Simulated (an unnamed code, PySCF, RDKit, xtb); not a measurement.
# C2H2Be2O: a search for the lowest isomer, part 2 of 2

Only the formula C2H2Be2O is given. Aim: find the structure of lowest free energy at 298.15 K, then its properties.

xtb, the unnamed code and PySCF; isolated molecules.

## (11) The ranking

Energies in kcal/mol from c885a; G adds the thermal terms to the CCSD(T)/def2-TZVPP energy.

| label | SMILES | spin | r2SCAN-D4/def2-SVP, relaxed | HF/def2-TZVPP | MP2/def2-TZVPP | CCSD(T)/def2-TZVPP | G | share at equilibrium | T1 |
| --- | --- | --- | --- | --- | --- | --- | --- | --- | --- |
| c885a | [BeH][O][Be][C]#C | singlet | 0.0 | 0.0 | 0.0 | 0.0 | 0.0 | 100.0 % | 0.013 |
| c847a | [BeH][C]#[C][Be][OH] | singlet | 29.3 | 31.8 | 32.1 | 31.9 | 30.5 | < 0.1 % | 0.012 |
| c091a | [BeH][C]([BeH])=C=O | singlet | 45.4 | 56.5 | 57.1 | 56.2 | 53.3 | < 0.1 % | 0.015 |

Lowest found: c885a, `[BeH][O][Be][C]#C`, a singlet of point group C∞v. Bond lengths: C1–C2 1.226 Å, C1–Be4 1.633 Å, Be3–O5 1.430 Å, Be4–O5 1.417 Å, Be3–H6 1.332 Å, C2–H7 1.077 Å. Angles: C2–C1–Be4 180.0°, C1–Be4–O5 180.0°, Be3–O5–Be4 180.0°, C1–C2–H7 180.0°, O5–Be3–H6 180.0°.

```xyz
7

C     0.0000    0.0000   -1.6354
C     0.0000    0.0000   -2.8610
Be    0.0000    0.0000    2.8449
Be    0.0000    0.0000   -0.0024
O     0.0000    0.0000    1.4149
H     0.0000    0.0000    4.1767
H     0.0000    0.0000   -3.9377
```

## (12) Density, orbitals and dipole (PBE0/def2-TZVPD)

Contents of input.yaml:

```yaml
basis:
  gaussian:
    orbitals: def2-TZVPD
crystal:
  periodic: [false, false, false]
  atoms:
    - {symbol: C, position_ang: [0.000000, 0.000000, -1.635433]}
    - {symbol: C, position_ang: [0.000000, 0.000000, -2.860993]}
    - {symbol: Be, position_ang: [0.000000, 0.000000, 2.844892]}
    - {symbol: Be, position_ang: [0.000000, 0.000000, -0.002378]}
    - {symbol: O, position_ang: [0.000000, 0.000000, 1.414866]}
    - {symbol: H, position_ang: [0.000000, 0.000000, 4.176722]}
    - {symbol: H, position_ang: [0.000000, 0.000000, -3.937677]}
hamiltonian:
  xc: {name: PBE0}
output:
  forces: true
  orbitals: {seedname: orbitals}
```

On the command line:

```sh
$ dft run input.yaml --threads 1 --pin off --max-ram 2610MiB --events-out events.jsonl --progress --plain --runs-dir runs
```

Output (excerpt; [...] marks lines left out):

```text
Warning: RAYON_NUM_THREADS=1 ignored (pool sized by the plan → 1); use --threads N
Functional definition: PBE0
  name "PBE0"
[...]
948 factors; their error is unknown
[...]
mean field -4953.18115174 eV, -182.0260499396 hartree, gradient 9.1e-6 eV, S^2 0.000000; 0 other end points of the search recorded, 0 dependent functions left out
[...]
reference -4953.18119397 eV, -182.0260514916 hartree; 15, 15 occupied and 161, 161 virtual orbitals, 948 factors
Total energy: -4953.18119397 eV, -182.0260514916 hartree
Atom 0 at     0.000000     0.000000    -1.635433 Å, force     0.000000     0.000000    -1.614853 eV/Å
Atom 1 at     0.000000     0.000000    -2.860993 Å, force    -0.000000    -0.000000     1.098682 eV/Å
Atom 2 at     0.000000     0.000000     2.844892 Å, force    -0.000000    -0.000000    -0.820296 eV/Å
Atom 3 at     0.000000     0.000000    -0.002378 Å, force     0.000000     0.000000     0.512746 eV/Å
Atom 4 at     0.000000     0.000000     1.414866 Å, force     0.000000     0.000000     0.438481 eV/Å
Atom 5 at     0.000000     0.000000     4.176722 Å, force    -0.000000     0.000000     0.012043 eV/Å
Atom 6 at     0.000000     0.000000    -3.937677 Å, force     0.000000     0.000000     0.373198 eV/Å
Dipole moment:    -0.000000    -0.000000    -0.143374 e Å
```

Run time: 10 s. Hardware: 1 thread of Arm Neoverse N1, shared host.

## (13) Frequencies after a tight-binding relaxation (GFN2-xTB)

Contents of start.xyz:

```xyz
7
c885a
C      0.000000     0.000000    -1.635433
C      0.000000     0.000000    -2.860993
Be     0.000000     0.000000     2.844892
Be     0.000000     0.000000    -0.002378
O      0.000000     0.000000     1.414866
H      0.000000     0.000000     4.176722
H      0.000000     0.000000    -3.937677
```

On the command line:

```sh
$ xtb start.xyz --gfn 2 --ohess tight
```

Output (excerpt; [...] marks lines left out):

```text
* xtb version 6.7.1
[...]
          :  # basis functions                  22          :
[...]
          :  # electrons                        20          :
[...]
          :  Hamiltonian                  GFN2-xTB          :
[...]
          :  net charge                          0          :
          :  unpaired electrons                  0          :
[...]
   *** convergence criteria satisfied after 30 iterations ***
[...]
   *** GEOMETRY OPTIMIZATION CONVERGED AFTER 5 ITERATIONS ***
[...]
   *** convergence criteria satisfied after 3 iterations ***
[...]
         ::                     SUMMARY                     ::
         :::::::::::::::::::::::::::::::::::::::::::::::::::::
         :: total energy             -10.765876424482 Eh    ::
         :: gradient norm              0.000414833365 Eh/a0 ::
         :: HOMO-LUMO gap              5.623168031825 eV    ::
         ::.................................................::
         :: SCC energy               -10.957487550919 Eh    ::
         :: -> isotropic ES           -0.047529396095 Eh    ::
         :: -> anisotropic ES          0.009928843890 Eh    ::
         :: -> anisotropic XC          0.001153684409 Eh    ::
         :: -> dispersion             -0.002413681545 Eh    ::
         :: repulsion energy           0.191611126437 Eh    ::
         :: add. restraining           0.000000000000 Eh    ::
         :: total charge              -0.000000000000 e     ::
         :::::::::::::::::::::::::::::::::::::::::::::::::::::
[...]
        10        2.0000           -0.4017895             -10.9332 (HOMO)
        11                         -0.1951417              -5.3101 (LUMO)
[...]
     #   Z          covCN         q      C6AA      α(0)
     1   6          1.822    -0.214    37.477     9.891
     2   6          1.910    -0.078    33.237     9.311
     3   4          1.719     0.569    13.454     8.548
     4   4          1.674     0.568    13.698     8.671
     5   8          1.461    -0.653    26.677     6.962
     6   1          0.887    -0.248    15.340     6.130
     7   1          0.928     0.057     2.234     2.337
[...]
          | TOTAL ENERGY              -10.765876424481 Eh   |
          | TOTAL ENTHALPY            -10.726426781658 Eh   |
          | TOTAL FREE ENERGY         -10.761834420181 Eh   |
          | GRADIENT NORM               0.000414888724 Eh/α |
[...]
```

## (14) Electronic excitations (TD-B3LYP/def2-SVPD)

An in-house driver calls PySCF's response routines at TD-B3LYP/def2-SVPD; it has no typed input.

Output:

```text
coarse grid: 6624 points
cycle   1  E = -181.8738820581  dE =  3.636e-01  |g| = 9.517e-01  |ddm| = 8.968e+00
cycle   2  E = -181.1165862459  dE =  7.573e-01  |g| = 2.056e+00  |ddm| = 3.472e+00
cycle   3  E = -182.0536770921  dE = -9.371e-01  |g| = 1.889e-01  |ddm| = 2.346e+00
cycle   4  E = -182.0613214889  dE = -7.644e-03  |g| = 1.001e-01  |ddm| = 4.614e-01
cycle   5  E = -182.0633434956  dE = -2.022e-03  |g| = 6.112e-02  |ddm| = 2.763e-01
cycle   6  E = -182.0642991110  dE = -9.556e-04  |g| = 5.178e-03  |ddm| = 7.726e-02
cycle   7  E = -182.0643073736  dE = -8.263e-06  |g| = 6.400e-04  |ddm| = 1.488e-02
final grid: 66424 points
cycle   8  E = -182.0907149097  dE = -3.199e-05  |g| = 2.362e-03  |ddm| = 1.282e-01
cycle   9  E = -182.0907140305  dE =  8.792e-07  |g| = 3.108e-03  |ddm| = 1.406e-02
cycle  10  E = -182.0907164312  dE = -2.401e-06  |g| = 1.054e-03  |ddm| = 4.992e-03
cycle  11  E = -182.0907167174  dE = -2.862e-07  |g| = 2.220e-04  |ddm| = 1.838e-03
cycle  12  E = -182.0907167298  dE = -1.245e-08  |g| = 8.255e-05  |ddm| = 5.159e-04
cycle  13  E = -182.0907167311  dE = -1.277e-09  |g| = 1.914e-05  |ddm| = 1.540e-04
cycle  14  E = -182.0907167312  dE = -8.055e-11  |g| = 2.425e-06  |ddm| = 5.882e-05
converged SCF energy = -182.0907167312

Static polarisability (au): isotropic 54.950, principal 41.120 41.120 82.609

Singlet excitations
state   eV       nm        f      main configurations
  1   5.5456    223.6   0.00000   H-1->L+1 0.47, H->L 0.47
  2   5.6920    217.8   0.00000   H->L+1 0.37, H-1->L 0.37, H->L 0.11
  3   5.6921    217.8   0.00000   H-1->L+1 0.37, H->L 0.37, H-1->L 0.11
  4   6.8565    180.8   0.01959   H-1->L+2 0.97
  5   6.8565    180.8   0.01959   H->L+2 0.97
  6   7.2006    172.2   0.12547   H->L+3 0.35, H-1->L+4 0.35, H->L+1 0.11
  7   7.2275    171.5   0.00000   H-1->L+4 0.46, H->L+3 0.46
  8   7.2276    171.5   0.00000   H->L+4 0.46, H-1->L+3 0.46

Triplet excitations (Tamm-Dancoff, eV): 4.5939 4.9789 4.9789
```

The roots found:

| excited state | energy (eV) | strength |
| --- | --- | --- |
| 1 | 5.546 | 0.0000 |
| 2 | 5.692 | 0.0000 |
| 3 | 5.692 | 0.0000 |
| 4 | 6.856 | 0.0196 |
| 5 | 6.856 | 0.0196 |
| 6 | 7.201 | 0.1255 |
| 7 | 7.228 | 0.0000 |
| 8 | 7.228 | 0.0000 |

## (15) NMR shieldings (GIAO PBE0/pcSseg-1)

An in-house driver calls PySCF's response routines at GIAO PBE0/pcSseg-1; it has no typed input.

Output:

```text
coarse grid: 6624 points
cycle   1  E = -181.7422436591  dE =  3.811e-01  |g| = 9.186e-01  |ddm| = 2.574e+00
cycle   2  E = -181.2385917345  dE =  5.037e-01  |g| = 1.781e+00  |ddm| = 1.341e+00
cycle   3  E = -181.9023894848  dE = -6.638e-01  |g| = 1.678e-01  |ddm| = 9.581e-01
cycle   4  E = -181.9081438007  dE = -5.754e-03  |g| = 7.923e-02  |ddm| = 1.840e-01
cycle   5  E = -181.9092348583  dE = -1.091e-03  |g| = 5.018e-02  |ddm| = 8.035e-02
cycle   6  E = -181.9098674180  dE = -6.326e-04  |g| = 3.192e-03  |ddm| = 3.209e-02
cycle   7  E = -181.9098703089  dE = -2.891e-06  |g| = 2.874e-04  |ddm| = 3.073e-03
final grid: 66424 points
cycle   8  E = -181.9329513506  dE = -3.478e-05  |g| = 5.365e-03  |ddm| = 2.650e-02
cycle   9  E = -181.9329444013  dE =  6.949e-06  |g| = 8.234e-03  |ddm| = 7.898e-03
cycle  10  E = -181.9329574841  dE = -1.308e-05  |g| = 1.078e-03  |ddm| = 4.240e-03
cycle  11  E = -181.9329577341  dE = -2.500e-07  |g| = 1.152e-04  |ddm| = 7.266e-04
cycle  12  E = -181.9329577370  dE = -2.902e-09  |g| = 4.731e-05  |ddm| = 1.223e-04
cycle  13  E = -181.9329577373  dE = -2.553e-10  |g| = 3.371e-05  |ddm| = 4.872e-05
cycle  14  E = -181.9329577376  dE = -3.021e-10  |g| = 2.409e-06  |ddm| = 2.476e-05
converged SCF energy = -181.9329577376

GIAO shielding tensors (ppm)
atom      isotropic    diamagn.    paramagn.     s11        s22        s33       span
  0 C       92.401     249.172    -156.771     -2.835     -2.835    282.873    285.708
  1 C       82.132     262.685    -180.553    -16.707    -16.707    279.808    296.515
  2 Be     103.589     147.540     -43.951     76.019     76.019    158.729     82.710
  3 Be     107.440     149.707     -42.268     78.933     78.933    164.452     85.518
  4 O      219.240     403.345    -184.105    120.653    120.653    416.413    295.761
  5 H       28.208      27.297       0.911     26.104     26.104     32.417      6.313
  6 H       29.643      31.079      -1.436     24.223     24.223     40.484     16.261
```

Isotropic shieldings, averaged over atoms that the bond graph makes equivalent (absolute, not shifts):

| atoms | shielding (ppm) |
| --- | --- |
| C1 | 92.4 |
| C2 | 82.1 |
| Be3 | 103.6 |
| Be4 | 107.4 |
| O5 | 219.2 |
| H6 | 28.21 |
| H7 | 29.64 |

## (16) The cation at the same geometry (PBE0/def2-TZVPD)

Edit input.yaml of step 12 so:

```diff
@@ -1,4 +1 @@
-basis:
-  gaussian:
-    orbitals: def2-TZVPD
 crystal:
@@ -13,6 +10,10 @@
     - {symbol: H, position_ang: [0.000000, 0.000000, -3.937677]}
+basis:
+  gaussian:
+    orbitals: def2-TZVPD
+total_charge: 1
+magnetization:
+  spin_polarized: true
+  initial_magnetization: 1
 hamiltonian:
   xc: {name: PBE0}
-output:
-  forces: true
-  orbitals: {seedname: orbitals}
```

On the command line:

```sh
$ dft run input.yaml --threads 1 --pin off --max-ram 2610MiB --events-out events.jsonl --progress --plain --runs-dir runs
```

Output (excerpt; [...] marks lines left out):

```text
Warning: RAYON_NUM_THREADS=1 ignored (pool sized by the plan → 1); use --threads N
[... 2 set-up lines as earlier in the session ...]
[...]
948 factors; their error is unknown
[...]
mean field -4942.73045149 eV, -181.6419937892 hartree, gradient 4.4e-5 eV, S^2 0.754918; 11 other end points of the search recorded, 0 dependent functions left out
reference -4942.73049108 eV, -181.6419952442 hartree; 15, 14 occupied and 161, 162 virtual orbitals, 948 factors
Total energy: -4942.73049108 eV, -181.6419952442 hartree
```

Run time: 3.8 min. Hardware: 1 thread of Arm Neoverse N1, shared host; peak memory 0.54 GiB.

Difference from the parent: 10.45 eV.

## (17) The anion at the same geometry (PBE0/def2-TZVPD)

Edit input.yaml of step 16 so:

```diff
@@ -13,3 +13,3 @@
     orbitals: def2-TZVPD
-total_charge: 1
+total_charge: -1
 magnetization:
@@ -19 +19,3 @@
   xc: {name: PBE0}
+scf:
+  lower_state_search: "off"
```

On the command line:

```sh
$ dft run input.yaml --threads 1 --pin off --max-ram 2610MiB --events-out events.jsonl --progress --plain --runs-dir runs
```

Output (excerpt; [...] marks lines left out):

```text
Warning: RAYON_NUM_THREADS=1 ignored (pool sized by the plan → 1); use --threads N
[... 2 set-up lines as earlier in the session ...]
[...]
948 factors; their error is unknown
[...]
a density is far from that of the atoms, so the factors are made again for it
1298 factors; integrals over basis functions are off by at most 8.6e-4 eV
mean field -4952.53882632 eV, -182.0024449159 hartree, gradient 3.4e-6 eV, S^2 0.750262; 0 other end points of the search recorded, 0 dependent functions left out
reference -4952.53886486 eV, -182.0024463323 hartree; 16, 15 occupied and 160, 161 virtual orbitals, 1298 factors
Total energy: -4952.53886486 eV, -182.0024463323 hartree
Checks for a lower state left out: stability, starts, cluster_reference, orbital_swaps, neighbouring_geometries, increment
```

Run time: 69 s. Hardware: 1 thread of Arm Neoverse N1, shared host; peak memory 0.48 GiB.

Parent less the species with the added electron: -0.64 eV. The extra electron isn't bound at this geometry, so the number measures the basis, not the molecule.

## (18) The triplet at the same geometry (PBE0/def2-TZVPD)

Contents of input.yaml:

```yaml
crystal:
  periodic: [false, false, false]
  atoms:
    - symbol: C
      position_ang: [0.000000, 0.000000, -1.635433]
    - symbol: C
      position_ang: [0.000000, 0.000000, -2.860993]
    - symbol: Be
      position_ang: [0.000000, 0.000000, 2.844892]
    - symbol: Be
      position_ang: [0.000000, 0.000000, -0.002378]
    - symbol: O
      position_ang: [0.000000, 0.000000, 1.414866]
    - symbol: H
      position_ang: [0.000000, 0.000000, 4.176722]
    - symbol: H
      position_ang: [0.000000, 0.000000, -3.937677]
basis:
  gaussian: {orbitals: def2-TZVPD}
magnetization: {spin_polarized: true, initial_magnetization: 2}
hamiltonian: {xc: pbe0}
```

On the command line:

```sh
$ dft run input.yaml --threads 1 --pin off --max-ram 2610MiB --events-out events.jsonl --progress --plain --runs-dir runs
```

Output:

```text
Warning: RAYON_NUM_THREADS=1 ignored (pool sized by the plan → 1); use --threads N
[... 2 set-up lines as earlier in the session ...]
  parameter a = 0.25
  parameter kappa = 0.804
  parameter beta = 0.06672455060314922
  exchange = (1 - a)*pbe_x(kappa = kappa, mu = beta*pi^2/3) + a*exact_x
  correlation = pbe_c(beta = beta)
948 factors; their error is unknown
mean field evaluation 1: about -4924.0949 eV, gradient 6.2e1 eV
mean field evaluation 2: about -4592.1695 eV, gradient 1.6e2 eV
mean field evaluation 4: about -4935.6521 eV, gradient 3.4e1 eV
mean field evaluation 8: about -4946.3454 eV, gradient 1.2e1 eV
mean field evaluation 16: about -4948.4753 eV, gradient 5.1e-2 eV
mean field evaluation 32: about -4944.9076 eV, gradient 7.9e0 eV
mean field -4948.47778135 eV, -181.8532042658 hartree, gradient 4.1e-5 eV, S^2 2.006708; 2 other end points of the search recorded, 0 dependent functions left out
reference -4948.47782611 eV, -181.8532059107 hartree; 16, 14 occupied and 160, 162 virtual orbitals, 948 factors
Total energy: -4948.47782611 eV, -181.8532059107 hartree
```

Run time: 49 s. Hardware: 1 thread of Arm Neoverse N1, shared host; peak memory 0.49 GiB.

It lies 4.70 eV above the singlet.

## (19) Stability of the closed-shell solution (PBE0/def2-SVP)

Contents of geometry.xyz:

```xyz
7
C2H2Be2O
C      0.000000     0.000000    -1.635433
C      0.000000     0.000000    -2.860993
Be     0.000000     0.000000     2.844892
Be     0.000000     0.000000    -0.002378
O      0.000000     0.000000     1.414866
H      0.000000     0.000000     4.176722
H      0.000000     0.000000    -3.937677
```

Contents of job.py:

```python
from pyscf import gto, dft

system = gto.M(
    atom='geometry.xyz',
    verbose=3,
    basis='def2-svp',
    max_memory=1860,
    charge=0,
    spin=0,
)

calc0 = dft.RKS(system, xc='pbe0')
calc0 = calc0.density_fit(auxbasis='def2-universal-jkfit')
calc0.max_cycle = 100
calc0.grids.level = 3
calc0.kernel()
if not calc0.converged:
    calc0 = calc0.newton().run(calc0.mo_coeff, calc0.mo_occ)

energy = calc0.e_tot
print(f'total energy: {energy:.8f} hartree')
mo_i, mo_e, stable_i, stable_e = calc0.stability(internal=True, external=True, return_status=True)
print('stable: internal', stable_i, 'external', stable_e)
```

On the command line:

```sh
$ OMP_NUM_THREADS=1 python job.py
```

Output:

```text
converged SCF energy = -181.814088620808
total energy: -181.81408862 hartree
<class 'pyscf.df.df_jk.DFRKS'> wavefunction is stable in the internal stability analysis
<class 'pyscf.df.df_jk.DFRKS'> wavefunction is stable in the real -> complex stability analysis
<class 'pyscf.df.df_jk.DFRKS'> wavefunction is stable in the RHF/RKS -> UHF/UKS stability analysis
stable: internal True external True
```

## (20) Results

What follows sums up all 2 parts.

| quantity | value |
| --- | --- |
| lowest structure found | [BeH][O][Be][C]#C, singlet, C∞v |
| next finalist | [BeH][C]#[C][Be][OH], singlet, 30.5 kcal/mol higher in G |
| share at equilibrium, among the finalists | 100.0 % |
| funnel | 57 starts, 37 minima at GFN2-xTB, 7 screening runs, 3 relaxed, 3 ranked |
| harmonic wavenumbers, lowest and highest (r2SCAN-D4/def2-SVP) | 84 and 3450 cm⁻¹ |
| rotational constants, same geometry | 0.06288 cm⁻¹ |
| dipole moment (PBE0/def2-TZVPD) | 0.69 D |
| HOMO energy (PBE0/def2-TZVPD) | -8.18 eV |
| LUMO energy (PBE0/def2-TZVPD) | -0.56 eV |
| HOMO–LUMO gap (PBE0/def2-TZVPD) | 7.62 eV |
| lowest excitation (TD-B3LYP/def2-SVPD) | 5.55 eV (f = 0.000) |
| lowest triplet excitation, same level, Tamm-Dancoff | 4.59 eV |
| vertical ionisation energy | 10.45 eV |
| vertical electron affinity | -0.64 eV (unbound: the value depends on the basis) |
| vertical triplet less singlet | +4.70 eV |

In words: `[BeH][O][Be][C]#C` comes out lowest. The margin of 30.5 kcal/mol over the next finalist is beyond the usual error of the last level; it says nothing of structures that weren't ranked. r2SCAN-D4/def2-SVP, relaxed, HF/def2-TZVPP and MP2/def2-TZVPP already put its bonding pattern lowest among the structures in one piece. Lowest found is not proven lowest: the search is finite, and each finalist counts with one conformer. Patterns outside the rules of the enumeration were met only by chance.
